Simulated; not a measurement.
# BIF radical: an energy map over angle F1–B2–I3 and change of the bonds B2–F1, B2–I3, all alike

How does the energy of BFI, SMILES F[B]I, spin multiplicity 2 change over two coordinates at once? A grid of runs gives the map.

Program: an electronic-structure code. Level of theory: UHF/def2-TZVP. These are calculated values, not measurements.

## (1) The starting structure

3 atoms, charge 0, spin multiplicity 2.

Atoms are counted from 1 here; the program's logs count them from 0.

Bond lengths: F1–B2 1.306 Å, B2–I3 2.150 Å. Angles: F1–B2–I3 123.8°.

Coordinates:

```
F    -0.4521    1.3238   -0.1005
B    -0.5242    0.0322   -0.2828
I     0.9763   -1.3560    0.3833
```

## (2) Relaxing the molecule

The input, input.yaml:

```yaml
crystal:
  periodic: [false, false, false]
  atoms:
    - { symbol: F, position_ang: [-0.452096, 1.323806, -0.10046] }
    - { symbol: B, position_ang: [-0.524204, 0.032219, -0.282808] }
    - { symbol: I, position_ang: [0.976299, -1.356026, 0.383279] }
magnetization:
  spin_polarized: true
  initial_magnetization: 1
basis:
  gaussian: { orbitals: def2-TZVP }
hamiltonian:
  xc: hf
output:
  forces: true
relax:
  f_tol: 0.003
  max_steps: 120
```

Launch:

```bash
> dft run input.yaml --threads 1 --pin off --max-ram 2560MiB --backend cpu --events-out ev --progress --plain --runs-dir out
```

What it wrote, cut to the lines that bear on the results:

```text
Warning: RAYON_NUM_THREADS=1 ignored (pool sized by the plan → 1); use --threads N
[...]
Functional definition: HF
[...]
902 factors; their error is unknown
[...]
mean field -11452.17329683 eV, -420.8596060967 hartree, gradient 1.2e-5 eV, S^2 0.760515; 0 other end points of the search recorded, 0 dependent functions left out
[...]
reference -11452.17329683 eV, -420.8596060967 hartree; 20, 19 occupied and 92, 93 virtual orbitals, 902 factors
relax step   1: F+E_penalty+E_count = -11452.17329683 eV  Δ(F+E_penalty+E_count) = +0.000e0 eV  max|allowed force component| = 1.291e0 eV/Å  Δτ_max = 0.0000 Å  (52 SCF iters, accepted)
[...]
relax step   5: F+E_penalty+E_count = -11452.19240141 eV  Δ(F+E_penalty+E_count) = -4.135e-5 eV  max|allowed force component| = 4.653e-3 eV/Å  Δτ_max = 0.0012 Å  (51 SCF iters, accepted)
[...]
relax step   6: F+E_penalty+E_count = -11452.19240253 eV  Δ(F+E_penalty+E_count) = -1.125e-6 eV  max|allowed force component| = 3.677e-5 eV/Å  Δτ_max = 0.0003 Å  (51 SCF iters, accepted)
902 factors; their error is unknown
[...]
mean field -11452.19240253 eV, -420.8603082183 hartree, gradient 9.6e-6 eV, S^2 0.761004; 1 other end points of the search recorded, 0 dependent functions left out
[...]
reference -11452.19240253 eV, -420.8603082183 hartree; 20, 19 occupied and 92, 93 virtual orbitals, 902 factors
Total energy: -11452.19240253 eV, -420.8603082183 hartree
Atom 0 at    -0.444585     1.305059    -0.098432 Å, force    -0.000037     0.000013    -0.000019 eV/Å
Atom 1 at    -0.532112     0.042849    -0.285952 Å, force     0.000032     0.000023     0.000020 eV/Å
Atom 2 at     0.976696    -1.347909     0.384394 Å, force     0.000005    -0.000036    -0.000001 eV/Å
Dipole moment:    -0.068415     0.012117    -0.036034 e Å
```

Wall time 26 s (1 thread of Arm Neoverse N1, shared host); peak memory 0.2 GiB.

Along the way:

```tsv
step	energy from step 1 (eV)	largest force component (eV/Å)
1	0.0000	1.2914
2	-0.0135	0.6125
3	-0.0185	0.1785
4	-0.0191	0.0264
5	-0.0191	0.0047
6	-0.0191	0.0000
```

Distances of close pairs at the start and the end, largest changes first:

```tsv
bond	before (Å)	after (Å)	change (Å)
F1–B2	1.306	1.279	-0.027
B2–I3	2.150	2.159	+0.009
```

## (3) The grid

First coordinate, angle F1–B2–I3: 15 values from 77.8 to 167.8 °. Second coordinate, change of the bonds B2–F1, B2–I3, all alike: 15 values from −0.189 to 0.292 Å.

Nothing else is relaxed (all other coordinates rigid). Energies count from the relaxed molecule at the same level. Points are written as (first, second).

Of the runs on the grid, 3 are shown in the steps below; the others differ only in the two coordinates.

## (4) Grid point (122.8°, 0.120 Å)

The input, input.yaml:

```yaml
crystal:
  periodic: [false, false, false]
  atoms:
    - { symbol: F, position_ang: [-0.436397, 1.423481, -0.080852] }
    - { symbol: B, position_ang: [-0.532112, 0.042849, -0.285952] }
    - { symbol: I, position_ang: [1.060544, -1.425253, 0.421641] }
magnetization:
  spin_polarized: true
  initial_magnetization: 1
basis:
  gaussian: { orbitals: def2-TZVP }
hamiltonian:
  xc: hf
output:
  forces: true
```

Launch:

```bash
> dft run input.yaml --threads 1 --pin off --max-ram 2560MiB --backend cpu --events-out ev --progress --plain --runs-dir out
```

What it wrote, cut to the lines that bear on the results:

```text
Warning: RAYON_NUM_THREADS=1 ignored (pool sized by the plan → 1); use --threads N
[...]
[... 1 set-up line as earlier in the session ...]
[...]
902 factors; their error is unknown
[...]
mean field -11451.77887341 eV, -420.8451113033 hartree, gradient 9.2e-6 eV, S^2 0.768352; 0 other end points of the search recorded, 0 dependent functions left out
[...]
reference -11451.77887341 eV, -420.8451113033 hartree; 20, 19 occupied and 92, 93 virtual orbitals, 902 factors
Total energy: -11451.77887341 eV, -420.8451113033 hartree
Atom 0 at    -0.436397     1.423481    -0.080852 Å, force    -0.207388    -4.613727    -0.623951 eV/Å
Atom 1 at    -0.532112     0.042849    -0.285952 Å, force     1.188398     3.611941     1.049008 eV/Å
Atom 2 at     1.060544    -1.425253     0.421641 Å, force    -0.981010     1.001786    -0.425057 eV/Å
Dipole moment:    -0.087587    -0.093656    -0.058215 e Å
```

Run time: 3.9 s. Hardware: 1 thread of Arm Neoverse N1, shared host; peak memory 0.19 GiB.

That is 9.5 kcal/mol from the zero.

## (5) Point (122.8°, 0.017 Å)

The input, input.yaml:

```yaml
crystal:
  periodic: [false, false, false]
  atoms:
    - { symbol: F, position_ang: [-0.443444, 1.321838, -0.095951] }
    - { symbol: B, position_ang: [-0.532112, 0.042849, -0.285952] }
    - { symbol: I, position_ang: [0.988555, -1.358894, 0.389657] }
magnetization:
  spin_polarized: true
  initial_magnetization: 1
basis:
  gaussian: { orbitals: def2-TZVP }
hamiltonian:
  xc: hf
output:
  forces: true
```

Launch:

```bash
> dft run input.yaml --threads 1 --pin off --max-ram 2560MiB --backend cpu --events-out ev --progress --plain --runs-dir out
```

What it wrote, cut to the lines that bear on the results:

```text
Warning: RAYON_NUM_THREADS=1 ignored (pool sized by the plan → 1); use --threads N
[...]
[... 1 set-up line as earlier in the session ...]
[...]
902 factors; their error is unknown
[...]
mean field -11452.18230447 eV, -420.8599371214 hartree, gradient 1.5e-5 eV, S^2 0.761637; 0 other end points of the search recorded, 0 dependent functions left out
[...]
reference -11452.18230447 eV, -420.8599371214 hartree; 20, 19 occupied and 92, 93 virtual orbitals, 902 factors
Total energy: -11452.18230447 eV, -420.8599371214 hartree
Atom 0 at    -0.443444     1.321838    -0.095951 Å, force    -0.039070    -0.895468    -0.120457 eV/Å
Atom 1 at    -0.532112     0.042849    -0.285952 Å, force     0.215527     0.713459     0.196711 eV/Å
Atom 2 at     0.988555    -1.358894     0.389657 Å, force    -0.176456     0.182009    -0.076255 eV/Å
Dipole moment:    -0.071409    -0.002621    -0.039302 e Å
```

Wall time 3.8 s (1 thread of Arm Neoverse N1, shared host); peak memory 0.2 GiB.

Energy on the map's scale: 0.23 kcal/mol.

## (6) Grid point (148.6°, −0.155 Å)

The input, input.yaml:

```yaml
crystal:
  periodic: [false, false, false]
  atoms:
    - { symbol: F, position_ang: [-0.676248, 1.156741, -0.241408] }
    - { symbol: B, position_ang: [-0.532112, 0.042849, -0.285952] }
    - { symbol: I, position_ang: [0.595751, -1.553935, 0.153477] }
magnetization:
  spin_polarized: true
  initial_magnetization: 1
basis:
  gaussian: { orbitals: def2-TZVP }
hamiltonian:
  xc: hf
output:
  forces: true
```

Launch:

```bash
> dft run input.yaml --threads 1 --pin off --max-ram 2560MiB --backend cpu --events-out ev --progress --plain --runs-dir out
```

What it wrote, cut to the lines that bear on the results:

```text
Warning: RAYON_NUM_THREADS=1 ignored (pool sized by the plan → 1); use --threads N
[...]
[... 1 set-up line as earlier in the session ...]
[...]
902 factors; their error is unknown
[...]
mean field -11450.64558283 eV, -420.8034636428 hartree, gradient 1.8e-5 eV, S^2 0.759623; 0 other end points of the search recorded, 0 dependent functions left out
[...]
reference -11450.64558283 eV, -420.8034636428 hartree; 20, 19 occupied and 92, 93 virtual orbitals, 902 factors
Total energy: -11450.64558283 eV, -420.8034636428 hartree
Atom 0 at    -0.676248     1.156741    -0.241408 Å, force    -0.357416    14.044207     1.359170 eV/Å
Atom 1 at    -0.532112     0.042849    -0.285952 Å, force    -1.951234   -12.217511    -2.418229 eV/Å
Atom 2 at     0.595751    -1.553935     0.153477 Å, force     2.308650    -1.826697     1.059058 eV/Å
Dipole moment:     0.054676     0.148209     0.046274 e Å
```

It took 3.8 s on 1 thread of Arm Neoverse N1, shared host; peak memory 0.2 GiB.

Energy on the map's scale: 35.7 kcal/mol.

## (7) Energy over the grid

225 points were computed. Energies in kcal/mol, from the relaxed molecule at the same level:

```
change of the bonds B2–F1, B2–I3, all alike (Å) ↓, angle F1–B2–I3 (°) →   77.8   84.3  90.7  97.1  103.6  110.0  116.4  122.8  129.3  135.7  142.1  148.6  155.0  161.4  167.8
                                                                  0.292   67.3   58.2  51.5  46.8   43.7   41.8   41.1   41.3   42.3   44.1   46.7   49.8   53.5   57.6   61.9
                                                                  0.258   63.2   53.1  45.7  40.5   37.0   35.0   34.1   34.2   35.3   37.3   40.0   43.4   47.4   51.8   56.5
                                                                  0.223   59.4   48.2  40.0  34.3   30.5   28.2   27.2   27.3   28.4   30.4   33.2   36.8   41.1   46.0   51.2
                                                                  0.189   56.4   43.9  35.0  28.7   24.5   22.0   20.8   20.8   21.9   24.0   27.0   30.7   35.3   40.5   46.1
                                                                  0.155   54.0   40.4  30.6  23.7   19.1   16.3   15.0   14.9   16.0   18.1   21.2   25.1   29.8   35.3   41.4
                                                                  0.120   52.6   37.7  27.0  19.4   14.4   11.2    9.7    9.5   10.6   12.7   15.8   19.9   24.8   30.6   37.1
                                                                  0.086   52.5   36.3  24.6  16.3   10.7    7.3    5.5    5.2    6.2    8.3   11.5   15.7   20.8   26.7   33.5
                                                                  0.052   53.8   36.2  23.5  14.5    8.4    4.5    2.5    2.0    2.9    5.0    8.2   12.5   17.7   23.8   30.8
                                                                  0.017   57.1   38.0  24.1  14.2    7.5    3.2    0.9    0.2    1.0    3.1    6.3   10.6   15.9   22.2   29.4
                                                                 −0.017   62.4   41.8  26.7  16.0    8.6    3.8    1.1    0.2    0.9    2.9    6.1   10.4   15.8   22.1   29.5
                                                                 −0.052   70.7   48.4  32.0  20.2   12.1    6.7    3.7    2.5    3.0    4.8    8.0   12.3   17.8   24.2   31.6
                                                                 −0.086   81.9   57.8  40.1  27.2   18.2   12.3    8.8    7.3    7.6    9.3   12.4   16.7   22.2   28.7   36.1
                                                                 −0.120   96.8   70.9  51.6  37.6   27.8   21.2   17.2   15.3   15.3   16.9   19.9   24.2   29.6   36.1   43.6
                                                                 −0.155  116.7   88.8  68.0  52.7   41.8   34.4   29.8   27.6   27.2   28.6   31.5   35.7   41.1   47.6   55.0
                                                                 −0.189  141.3  111.5  88.9  72.3   60.3   52.1   46.9   44.2   43.5   44.6   47.3   51.4   56.7   63.2   70.6
```

On the same grid, ⟨S²⟩ (ħ²):

```csv
"change of the bonds B2–F1, B2–I3, all alike (Å) ↓, angle F1–B2–I3 (°) →",77.8,84.3,90.7,97.1,103.6,110.0,116.4,122.8,129.3,135.7,142.1,148.6,155.0,161.4,167.8
0.292,0.869,0.844,0.828,0.818,0.812,0.808,0.807,0.808,0.811,0.816,0.822,0.831,0.842,0.853,0.859
0.258,0.850,0.826,0.812,0.803,0.798,0.796,0.795,0.795,0.798,0.801,0.807,0.815,0.825,0.837,0.847
0.223,0.832,0.809,0.798,0.791,0.787,0.785,0.785,0.785,0.787,0.790,0.794,0.801,0.809,0.821,0.832
0.189,0.816,0.796,0.787,0.782,0.779,0.778,0.777,0.778,0.779,0.781,0.785,0.789,0.796,0.806,0.818
0.155,0.803,0.786,0.779,0.775,0.773,0.772,0.772,0.772,0.773,0.775,0.777,0.781,0.786,0.793,0.804
0.120,0.792,0.778,0.773,0.770,0.769,0.768,0.768,0.768,0.769,0.770,0.772,0.774,0.778,0.783,0.791
0.086,0.784,0.773,0.768,0.766,0.765,0.765,0.765,0.765,0.766,0.767,0.768,0.770,0.772,0.775,0.781
0.052,0.778,0.769,0.765,0.764,0.763,0.763,0.763,0.763,0.764,0.764,0.765,0.767,0.768,0.770,0.773
0.017,0.774,0.766,0.763,0.762,0.761,0.761,0.761,0.762,0.762,0.763,0.763,0.764,0.765,0.767,0.768
−0.017,0.771,0.764,0.761,0.760,0.760,0.760,0.760,0.760,0.761,0.761,0.762,0.763,0.763,0.764,0.765
−0.052,0.769,0.762,0.760,0.759,0.759,0.759,0.759,0.759,0.760,0.760,0.761,0.761,0.762,0.763,0.763
−0.086,0.767,0.761,0.759,0.758,0.758,0.758,0.759,0.759,0.759,0.760,0.760,0.761,0.761,0.762,0.762
−0.120,0.766,0.760,0.758,0.758,0.758,0.758,0.758,0.758,0.759,0.759,0.760,0.760,0.761,0.761,0.761
−0.155,0.766,0.760,0.758,0.757,0.757,0.757,0.758,0.758,0.758,0.759,0.759,0.760,0.760,0.760,0.761
−0.189,0.766,0.759,0.757,0.757,0.757,0.757,0.757,0.758,0.758,0.758,0.759,0.759,0.760,0.760,0.760
```

## (8) What came out

| quantity | value |
| --- | --- |
| lowest point | (122.8°, 0.017 Å), 0.23 kcal/mol |
| highest computed point | (77.8°, −0.189 Å), 141.1 kcal/mol above the lowest |
| ⟨S²⟩ (ħ²) | 0.757 at (103.6°, −0.189 Å) to 0.869 at (77.8°, 0.292 Å); 0.762 at the lowest point |
| time for the whole task | 21 min on 1 thread, shared host |

In words: The lowest computed point is at (122.8°, 0.017 Å), 0.23 kcal/mol from the relaxed molecule at the same level. The grid is coarse, so the lowest point of the scanned range may lie between grid points; coordinates that were held can hide deeper minima. No other kind of well shows on this grid. The highest computed point, (77.8°, −0.189 Å), lies 141.1 kcal/mol above the lowest. Round the minimum the two coordinates are nearly uncoupled.
